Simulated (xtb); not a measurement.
**CH8NSeSi+ (SMILES C[Se][SiH2][NH3+]), step by step**

Aim: a structure relaxation (GFN1-xTB), then vibrational wavenumbers, then vibrational wavenumbers of CH8NSeSi+. 

Program for the calculation: xtb 6.7.1 later snapshot.

## Step 1: Starting point

CH8NSeSi+ has 12 atoms, charge +1, and is taken as a singlet. As SMILES, `C[Se][SiH2][NH3+]`. The shape comes from GFN2-xTB, which is rough for such elements, and wasn't checked as a minimum. This is one conformer, not always the lowest. The run starts from this shape.

Bond lengths: C1–Se2 1.955 Å, Se2–Si3 2.231 Å, Si3–N4 1.942 Å, C1–H5 1.085 Å, C1–H6 1.088 Å, C1–H7 1.086 Å, Si3–H8 1.460 Å, Si3–H9 1.461 Å, N4–H10 1.022 Å, N4–H11 1.020 Å, N4–H12 1.022 Å. Some angles: C1–Se2–Si3 100.9°, Se2–Si3–N4 98.8°, Se2–C1–H5 109.6°, Se2–C1–H6 106.7°, Se2–C1–H7 109.6°, Se2–Si3–H8 120.6°, Se2–Si3–H9 120.5°, N4–Si3–H8 98.8°, N4–Si3–H9 98.7°, Si3–N4–H10 111.2°.

## Step 2: A geometry optimisation at GFN1-xTB (run 1)

File .CHRG:

```
1
```

File .UHF:

```
0
```

File start.xyz:

```xyz
12
CH8NSeSi
C     -1.42812     2.12959     0.17810
Se     0.06333     1.20997    -0.68934
Si     0.04854    -0.73724     0.39951
N      1.49338    -1.61985    -0.55239
H     -1.22913     2.22505     1.24086
H     -1.49215     3.11640    -0.27453
H     -2.34809     1.58206    -0.00193
H     -1.00806    -1.71589     0.15914
H      0.58532    -0.83312     1.75482
H      2.36156    -1.08560    -0.48515
H      1.67659    -2.55325    -0.18323
H      1.27682    -1.71813    -1.54585
```

Run with:

```bash
$ xtb start.xyz --gfn 1 -o vtight > start.out
```

The program printed:

```text
* xtb version 6.7.1
[...]
          :  # basis functions                  44          :
[...]
          :  # electrons                        26          :
[...]
          :  Hamiltonian                  GFN1-xTB          :
[...]
          :  net charge                          1          :
          :  unpaired electrons                  0          :
[...]
   *** convergence criteria satisfied after 10 iterations ***
[...]
   *** GEOMETRY OPTIMIZATION CONVERGED AFTER 13 ITERATIONS ***
[...]
   *** convergence criteria satisfied after 3 iterations ***
[...]
         ::                     SUMMARY                     ::
         :::::::::::::::::::::::::::::::::::::::::::::::::::::
         :: total energy             -14.477486960491 Eh    ::
         :: gradient norm              0.000040518302 Eh/a0 ::
         :: HOMO-LUMO gap              4.402836803664 eV    ::
         ::.................................................::
         :: SCC energy               -14.618855228578 Eh    ::
         :: -> electrostatic           0.100496848837 Eh    ::
         :: repulsion energy           0.145602189440 Eh    ::
         :: dispersion energy         -0.004233921352 Eh    ::
         :: halogen bond corr.         0.000000000000 Eh    ::
         :: add. restraining           0.000000000000 Eh    ::
         :: total charge               1.000000000000 e     ::
         :::::::::::::::::::::::::::::::::::::::::::::::::::::
[...]
        13        2.0000           -0.5789708             -15.7546 (HOMO)
        14                         -0.4171696             -11.3518 (LUMO)
[...]
          | TOTAL ENERGY              -14.477486960491 Eh   |
          | GRADIENT NORM               0.000040518302 Eh/α |
          | HOMO-LUMO GAP               4.402836803664 eV   |
           -------------------------------------------------
[...]
```

Standard error:

```text
normal termination of xtb
```

Run time: 0.14 s. Hardware: 1 thread of Arm Neoverse V1, shared host.

Steps, from the record of the run:

```
step  energy from the first frame kept (eV)
   0                                 0.0000
   1                                 0.0069
   2                                -0.0616
   3                                -0.0654
   4                                -0.0666
   5                                -0.0670
   6                                -0.0671
   7                                -0.0672
   8                                -0.0672
   9                                -0.0673
  10                                -0.0673
  11                                -0.0673
  12                                -0.0673
```

After the run. Bond lengths: C1–Se2 1.973 Å, Se2–Si3 2.169 Å, Si3–N4 1.955 Å, C1–H5 1.083 Å, C1–H6 1.083 Å, C1–H7 1.083 Å, Si3–H8 1.455 Å, Si3–H9 1.455 Å, N4–H10 1.016 Å, N4–H11 1.016 Å, N4–H12 1.016 Å. Some angles: C1–Se2–Si3 102.1°, Se2–Si3–N4 103.6°, Se2–C1–H5 111.2°, Se2–C1–H6 104.5°, Se2–C1–H7 111.0°, Se2–Si3–H8 121.5°, Se2–Si3–H9 121.4°, N4–Si3–H8 97.9°, N4–Si3–H9 97.9°, Si3–N4–H10 113.3°.

## Step 3: Vibrational wavenumbers at GFN1-xTB (run 2)

File xcontrol:

```
$chrg 1
$spin 0
$end
```

File mol.xyz:

```xyz
12
CH8NSeSi
C     -1.46342     2.14588     0.21081
Se     0.01804     1.21873    -0.70580
Si     0.06923    -0.68684     0.32807
N      1.52311    -1.65016    -0.55576
H     -1.25990     2.25905     1.26860
H     -1.50730     3.11947    -0.26059
H     -2.40040     1.62326     0.06246
H     -0.97417    -1.68275     0.13725
H      0.55955    -0.79558     1.69364
H      2.42066    -1.17997    -0.47980
H      1.65329    -2.57335    -0.15089
H      1.36129    -1.79776    -1.54797
```

Run with:

```bash
$ xtb mol.xyz --input xcontrol --gfn 1 --hess > xtb.out 2> xtb.err
```

The program printed:

```text
* xtb version 6.7.1
[...]
          :  # basis functions                  44          :
[...]
          :  # electrons                        26          :
[...]
          :  Hamiltonian                  GFN1-xTB          :
[...]
          :  net charge                          1          :
          :  unpaired electrons                  0          :
[...]
   *** convergence criteria satisfied after 10 iterations ***
[...]
         ::                     SUMMARY                     ::
         :::::::::::::::::::::::::::::::::::::::::::::::::::::
         :: total energy             -14.477486960328 Eh    ::
         :: gradient norm              0.000044017326 Eh/a0 ::
         :: HOMO-LUMO gap              4.402833181720 eV    ::
         ::.................................................::
         :: SCC energy               -14.618855442303 Eh    ::
         :: -> electrostatic           0.100496831159 Eh    ::
         :: repulsion energy           0.145602403306 Eh    ::
         :: dispersion energy         -0.004233921332 Eh    ::
         :: halogen bond corr.         0.000000000000 Eh    ::
         :: add. restraining           0.000000000000 Eh    ::
         :: total charge               1.000000000000 e     ::
         :::::::::::::::::::::::::::::::::::::::::::::::::::::
[...]
        13        2.0000           -0.5789710             -15.7546 (HOMO)
        14                         -0.4171698             -11.3518 (LUMO)
[...]
          | TOTAL ENERGY              -14.477486960333 Eh   |
          | TOTAL ENTHALPY            -14.376622281625 Eh   |
          | TOTAL FREE ENERGY         -14.419667103954 Eh   |
          | GRADIENT NORM               0.000044048629 Eh/α |
[...]
```

Standard error:

```text
normal termination of xtb
```

Wall time 0.61 s (1 thread of Arm Neoverse V1, shared host).

## Step 4: The harmonic vibrations at GFN1-xTB (C1 given mass 13.00335 u) (run 3)

.CHRG is that of step 2.

.UHF is that of step 2.

File xcontrol:

```
$hess
   modify mass: 1,13.00335
$end
```

File struc.xyz:

```xyz
12

C     -1.46341500     2.14588300     0.21080700
Se     0.01804200     1.21873200    -0.70580200
Si     0.06923400    -0.68683800     0.32807200
N      1.52310600    -1.65016200    -0.55575700
H     -1.25990000     2.25904900     1.26860000
H     -1.50730300     3.11947000    -0.26058700
H     -2.40039800     1.62326300     0.06246000
H     -0.97416800    -1.68275300     0.13724600
H      0.55955000    -0.79558400     1.69363500
H      2.42065900    -1.17996600    -0.47980500
H      1.65329300    -2.57334500    -0.15088800
H      1.36128900    -1.79775900    -1.54797200
```

Run with:

```bash
$ xtb struc.xyz -I xcontrol --hess --gfn1 -P 1 > struc.out 2> xtb.err
```

The program printed:

```text
* xtb version 6.7.1
[...]
          :  # basis functions                  44          :
[...]
          :  # electrons                        26          :
[...]
          :  Hamiltonian                  GFN1-xTB          :
[...]
          :  net charge                          1          :
          :  unpaired electrons                  0          :
[...]
   *** convergence criteria satisfied after 10 iterations ***
[...]
         ::                     SUMMARY                     ::
         :::::::::::::::::::::::::::::::::::::::::::::::::::::
         :: total energy             -14.477486960493 Eh    ::
         :: gradient norm              0.000040551560 Eh/a0 ::
         :: HOMO-LUMO gap              4.402833176660 eV    ::
         ::.................................................::
         :: SCC energy               -14.618855252389 Eh    ::
         :: -> electrostatic           0.100496924588 Eh    ::
         :: repulsion energy           0.145602213384 Eh    ::
         :: dispersion energy         -0.004233921487 Eh    ::
         :: halogen bond corr.         0.000000000000 Eh    ::
         :: add. restraining           0.000000000000 Eh    ::
         :: total charge               1.000000000000 e     ::
         :::::::::::::::::::::::::::::::::::::::::::::::::::::
[...]
        13        2.0000           -0.5789709             -15.7546 (HOMO)
        14                         -0.4171696             -11.3518 (LUMO)
[...]
          | TOTAL ENERGY              -14.477486960497 Eh   |
          | TOTAL ENTHALPY            -14.376756883033 Eh   |
          | TOTAL FREE ENERGY         -14.419864146686 Eh   |
          | GRADIENT NORM               0.000040594978 Eh/α |
[...]
```

Standard error:

```text
normal termination of xtb
```

It also wrote vibspectrum:

```text
$vibrational spectrum
#  mode     symmetry     wave number   IR intensity    selection rules
#                         cm**(-1)      (km*mol⁻¹)        IR
     1                      -0.00         0.00000          -
     2                      -0.00         0.00000          -
     3                      -0.00         0.00000          -
     4                       0.00         0.00000          -
     5                       0.00         0.00000          -
     6                       0.00         0.00000          -
     7        a             36.07         8.83420         YES
     8        a             55.82         4.99189         YES
     9        a             73.47         8.47112         YES
    10        a            116.15         0.06754         YES
    11        a            161.01         7.01037         YES
    12        a            436.90        23.65818         YES
    13        a            445.32        76.38629         YES
    14        a            517.65        53.09028         YES
    15        a            538.67       126.39167         YES
    16        a            581.43         8.27165         YES
    17        a            586.77       118.71401         YES
    18        a            662.12       158.44449         YES
    19        a            727.00       387.77710         YES
    20        a            887.00       466.06412         YES
    21        a            898.69         7.38376         YES
    22        a            902.33        14.13611         YES
    23        a           1282.02         1.64978         YES
    24        a           1334.46       409.14258         YES
    25        a           1431.12        16.13258         YES
    26        a           1431.92        14.35005         YES
    27        a           1518.86        80.34960         YES
    28        a           1520.12        70.46854         YES
    29        a           2187.29       315.96592         YES
    30        a           2195.23       121.84407         YES
    31        a           3082.41         5.39000         YES
    32        a           3129.39         0.50038         YES
    33        a           3137.37         0.40159         YES
    34        a           3364.96        71.95077         YES
    35        a           3442.91        30.03942         YES
    36        a           3445.02        28.68498         YES
$end
```

Wall time 0.61 s (1 thread of Arm Neoverse V1, shared host).

## Step 5: Results

| quantity | value |
| --- | --- |
| run 1, GFN1-xTB: total energy at the end | -14.47749 Eh |
| run 1, GFN1-xTB: HOMO energy | -15.75 eV |
| run 1, GFN1-xTB: LUMO energy | -11.35 eV |
| run 1, GFN1-xTB: HOMO–LUMO gap | 4.40 eV |
| run 1, GFN1-xTB: dispersion energy | -11.12 kJ/mol |
| run 2, GFN1-xTB: lowest harmonic wavenumber | 36 cm⁻¹ |
| run 2, GFN1-xTB: highest harmonic wavenumber | 3445 cm⁻¹ |
| run 2, GFN1-xTB: zero-point energy | 240.4 kJ/mol |
| run 3, GFN1-xTB: zero-point energy | 240.0 kJ/mol |

**Reading.** The optimisation (run 1, GFN1-xTB) took 13 steps and changed the energy by -0.067 eV. Mulliken charges (run 1, GFN1-xTB) run from -0.35 on N4 to +0.40 on Si3. All 30 modes (run 2, GFN1-xTB) are real, so the shape is a minimum at this level. All 30 modes (run 3, GFN1-xTB) are real, so the shape is a minimum at this level.
